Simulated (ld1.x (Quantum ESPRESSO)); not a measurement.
**Pseudopotential generation for hafnium: ultrasoft, PBE**

Do these settings give a usable potential? It is generated, then checked for transferability, scattering, ghosts and hardness.

The numbers are computed with ld1.x (Quantum ESPRESSO) 7.5 (PBE, scalar-relativistic, spin-unpolarised reference atom).

**1. The design**

Typed settings, in words:

| Quantity | Value |
| --- | --- |
| element | hafnium (Hf, Z = 72) |
| type | ultrasoft |
| frozen core | [Kr] 4d10 4f14 |
| valence charge | 12 |
| reference configuration | 5s2 5p6 5d2 6s1 6p0 (charge +1) |
| partial waves | 5s (bound): rcut 1.60, rcutus 2.20 bohr; 6s (bound): rcut 1.60, rcutus 2.20 bohr; 5p (bound): rcut 2.00, rcutus 2.10 bohr; 6p (bound, empty): rcut 2.00, rcutus 2.10 bohr; 5d (bound): rcut 1.25, rcutus 1.70 bohr; 5d channel at 1.55 Ry: rcut 1.25, rcutus 1.70 bohr |
| local potential | all-electron potential smoothed inside 2.00 bohr (lloc = -1) |
| core correction | not asked for |
| augmentation charge | PSQ, inside the norm-conserving radii |

An earlier all-electron run gives the scale for the radii.

All-electron outer shells of the reference configuration (PBE, scalar-relativistic, ld1.x):

```
shell  level (eV)  outermost node (bohr)  outermost maximum (bohr)
   4d     -213.60                   0.23                      0.47
   5s      -73.94                   0.55                      1.01
   5p      -42.51                   0.60                      1.16
   4f      -23.76                      –                      0.45
   6s      -10.97                   1.36                      2.78
   5d       -9.21                   0.67                      1.67
   6p       -6.36                   1.64                      3.62
```

**2. Generating the potential**

Hf.in reads:

```
 &input
   title='Hf', zed=72., rel=1, dft='PBE', iswitch=3,
   config='[Xe] 4f14 5d2 6s1 6p0',
   nld=3, rlderiv=2.40, eminld=-7.0, emaxld=5.0, deld=0.02
 /
 &inputp
   pseudotype=3, tm=.true., lloc=-1, rcloc=2.00,
   nlcc=.false.,
   which_augfun='PSQ', rmatch_augfun_nc=.true.,
   file_pseudopw='Hf.UPF', file_wfcaegen='ae.wfc', file_wfcncgen='nc.wfc', file_beta='beta', file_chi='chi', file_wfcusgen='us.wfc'
 /
6
5S  1  0   2.00   0.00  1.60  2.20  0.0
6S  2  0   1.00   0.00  1.60  2.20  0.0
5P  2  1   6.00   0.00  2.00  2.10  0.0
6P  3  1   0.00   0.00  2.00  2.10  0.0
5D  3  2   2.00   0.00  1.25  1.70  0.0
5D  3  2   0.00   1.55  1.25  1.70  0.0
 &test
   configts(1)='5s2 5p6 5d2 6s1 6p0'
 /
```

On the command line:

```sh
$ ld1.x < Hf.in > Hf.out
```

The output, Hf.out (without the banner and most projector matrices):

```text
     Program LD1 v.7.5
     --------------------------- All-electron run ----------------------------

     Hf
     scalar relativistic calculation

     atomic number is 72.00
     dft =PBE   lsd =0 sic =0 latt =0  beta=0.20 tr2=1.0E-14
     Exchange-correlation= PBE
                           (   1   4   3   4   0   0   0)
     mesh =1271 r(mesh) =  99.31870 a.u. xmin = -7.00 dx = 0.01250
     1 Ry =  13.60569312 eV, c = 137.03599908

     n l     nl                  e(Ry)          e(Ha)          e(eV)
     1 0     1S 1( 2.00)     -4799.1240     -2399.5620    -65295.4090
     2 0     2S 1( 2.00)      -821.1555      -410.5778    -11172.3900
     2 1     2P 1( 6.00)      -721.0258      -360.5129     -9810.0560
     3 0     3S 1( 2.00)      -187.4967       -93.7483     -2551.0222
     3 1     3P 1( 6.00)      -157.5883       -78.7942     -2144.0985
     4 0     4S 1( 2.00)       -38.1815       -19.0907      -519.4851
     4 1     4P 1( 6.00)       -28.3715       -14.1857      -386.0137
     3 2     3D 1(10.00)      -122.2127       -61.1064     -1662.7892
     5 0     5S 1( 2.00)        -5.4347        -2.7174       -73.9432
     5 1     5P 1( 6.00)        -3.1247        -1.5624       -42.5137
     4 2     4D 1(10.00)       -15.6996        -7.8498      -213.6035
     4 3     4F 1(14.00)        -1.7466        -0.8733       -23.7639
     5 2     5D 1( 2.00)        -0.6766        -0.3383        -9.2060
     6 0     6S 1( 1.00)        -0.8066        -0.4033       -10.9749
     6 1     6P 1( 0.00)        -0.4674        -0.2337        -6.3589

     final scf error:  5.8E-15 reached in  34 iterations

     Etot =  -30155.856735 Ry,  -15077.928367 Ha, -410291.332596 eV

     Ekin =   33046.086483 Ry,   16523.043241 Ha,  449614.911603 eV
     Encl =  -74363.255853 Ry,  -37181.627927 Ha,-1011763.638763 eV
     Eh   =   11776.142878 Ry,    5888.071439 Ha,  160222.586165 eV
     Exc  =    -614.830242 Ry,    -307.415121 Ha,   -8365.191602 eV

     normalization and overlap integrals

     s(1S/1S) =  1.000000  <r> =   0.0190  <r2> =    0.0005  r(max) =   0.0120
     s(2S/2S) =  1.000000  <r> =   0.0804  <r2> =    0.0076  r(max) =   0.0679
     s(2P/2P) =  1.000000  <r> =   0.0717  <r2> =    0.0063  r(max) =   0.0556
     s(3S/3S) =  1.000000  <r> =   0.2086  <r2> =    0.0498  r(max) =   0.1917
     s(3P/3P) =  1.000000  <r> =   0.2085  <r2> =    0.0504  r(max) =   0.1893
     s(4S/4S) =  1.000000  <r> =   0.4682  <r2> =    0.2475  r(max) =   0.4375
     s(4P/4P) =  1.000000  <r> =   0.4976  <r2> =    0.2818  r(max) =   0.4599
     s(3D/3D) =  1.000000  <r> =   0.1890  <r2> =    0.0419  r(max) =   0.1550
     s(5S/5S) =  1.000000  <r> =   1.1351  <r2> =    1.4501  r(max) =   1.0109
     s(5P/5P) =  1.000000  <r> =   1.3415  <r2> =    2.0468  r(max) =   1.1599
     s(4D/4D) =  1.000000  <r> =   0.5351  <r2> =    0.3323  r(max) =   0.4716
     s(4F/4F) =  1.000000  <r> =   0.6771  <r2> =    0.5946  r(max) =   0.4542
     s(5D/5D) =  1.000000  <r> =   2.2758  <r2> =    6.2495  r(max) =   1.6667
     s(6S/6S) =  1.000000  <r> =   3.2016  <r2> =   11.5587  r(max) =   2.7825
     s(6P/6P) =  1.000000  <r> =   4.2160  <r2> =   20.0989  r(max) =   3.6177

     ------------------------ End of All-electron run ------------------------

     --------------------- Generating US pseudopotential ---------------------

      Generating local potential from pseudized AE potential:
      Matching radius rcloc =   2.0000

      Local pseudo, rcloc= 2.010 Estimated cut-off energy=     5.98 Ry
      Wfc-us  5S rcutus= 2.222  Estimated cut-off energy=    11.73 Ry
      Wfc-us  6S rcutus= 2.222  Estimated cut-off energy=    23.99 Ry
      Wfc-us  5P rcutus= 2.113  Estimated cut-off energy=    19.10 Ry
      Wfc-us  6P rcutus= 2.113  Estimated cut-off energy=    35.40 Ry
      Wfc-us  5D rcutus= 1.688  Estimated cut-off energy=    38.95 Ry
      Wfc-us  5D rcutus= 1.688  Estimated cut-off energy=    44.66 Ry

     Q pseudized with Bessel functions
     Expected ecutrho=     250.6693 due to l1=  2   l2=  2

     ------------------- End of pseudopotential generation -------------------

     [... the all-electron block is printed once more ...]


     Computing logarithmic derivative in   2.40994
     Computing logarithmic derivative in   2.40994
     Computing the partial wave expansion
     R is outside the sphere for l=    0 j= 0.00
     R is outside the sphere for l=    0 j= 0.00
     R is outside the sphere for l=    1 j= 0.00
     R is outside the sphere for l=    1 j= 0.00
     R is outside the sphere for l=    2 j= 0.00
     R is outside the sphere for l=    2 j= 0.00

     ---------------------- Testing the pseudopotential ----------------------

     Hf
     scalar relativistic calculation

     atomic number is 72.00   valence charge is 12.00
     dft =PBE   lsd =0 sic =0 latt =0  beta=0.20 tr2=1.0E-14
     mesh =1271 r(mesh) =  99.31870 xmin = -7.00 dx = 0.01250

     n l     nl             e AE (Ry)        e PS (Ry)    De AE-PS (Ry)
     1 0     5S   1( 2.00)       -5.43473       -5.43469       -0.00004
     2 1     5P   1( 6.00)       -3.12470       -3.12467       -0.00003
     3 2     5D   1( 2.00)       -0.67663       -0.67662       -0.00001
     2 0     6S   1( 1.00)       -0.80664       -0.80663       -0.00000
     3 1     6P   1( 0.00)       -0.46737       -0.46737       -0.00001

     eps = 9.0E-18  iter =  6

     Etot =  -30155.856735 Ry,  -15077.928367 Ha, -410291.332596 eV
     Etotps =   -98.605765 Ry,     -49.302882 Ha,   -1341.599773 eV

     Ekin =      28.630845 Ry,      14.315423 Ha,     389.542492 eV
     Encl =    -185.020946 Ry,     -92.510473 Ha,   -2517.338210 eV
     Ehrt =      70.164678 Ry,      35.082339 Ha,     954.639077 eV
     Ecxc =     -11.160744 Ry,      -5.580372 Ha,    -151.849658 eV
     Epseu=      -1.219598 Ry,      -0.609799 Ha,     -16.593473 eV

     ---------------------- End of pseudopotential test ----------------------
```

Run time: 2.3 s. Hardware: 1 thread, shared host. (Generation and the later configuration tests together.)

Partial waves on a coarse radial grid (AE all-electron, PS pseudo):

| r (bohr) | 6s AE | 6s PS | 6p AE | 6p PS |
| --- | --- | --- | --- | --- |
| 0.110 | 0.0648 | 0.2424 | 0.0611 | 0.0197 |
| 0.220 | 0.0336 | 0.4663 | 0.0282 | 0.0756 |
| 0.330 | -0.1740 | 0.6551 | -0.1215 | 0.1589 |
| 0.440 | -0.1462 | 0.7957 | -0.1289 | 0.2562 |
| 0.550 | 0.0151 | 0.8797 | -0.0366 | 0.3525 |
| 0.660 | 0.1754 | 0.9039 | 0.0765 | 0.4333 |
| 0.770 | 0.2764 | 0.8708 | 0.1684 | 0.4871 |
| 0.880 | 0.3096 | 0.7874 | 0.2253 | 0.5068 |
| 0.990 | 0.2865 | 0.6643 | 0.2475 | 0.4910 |
| 1.100 | 0.2240 | 0.5145 | 0.2410 | 0.4430 |
| 1.210 | 0.1375 | 0.3512 | 0.2127 | 0.3704 |
| 1.320 | 0.0391 | 0.1870 | 0.1691 | 0.2826 |
| 1.430 | -0.0621 | 0.0320 | 0.1157 | 0.1892 |
| 1.540 | -0.1601 | -0.1068 | 0.0568 | 0.0982 |
| 1.650 | -0.2511 | -0.2255 | -0.0044 | 0.0149 |
| 1.760 | -0.3329 | -0.3235 | -0.0655 | -0.0588 |
| 1.870 | -0.4044 | -0.4025 | -0.1249 | -0.1235 |
| 1.980 | -0.4654 | -0.4656 | -0.1813 | -0.1813 |
| 2.090 | -0.5161 | -0.5163 | -0.2342 | -0.2342 |
| 2.200 | -0.5570 | -0.5570 | -0.2830 | -0.2830 |
| 2.310 | -0.5890 | -0.5890 | -0.3274 | -0.3274 |
| 2.420 | -0.6128 | -0.6128 | -0.3675 | -0.3675 |
| 2.530 | -0.6291 | -0.6291 | -0.4031 | -0.4031 |
| 2.640 | -0.6390 | -0.6390 | -0.4345 | -0.4345 |
| 2.750 | -0.6432 | -0.6432 | -0.4617 | -0.4617 |
| 2.860 | -0.6422 | -0.6422 | -0.4848 | -0.4848 |

[end of part 1 of 2]
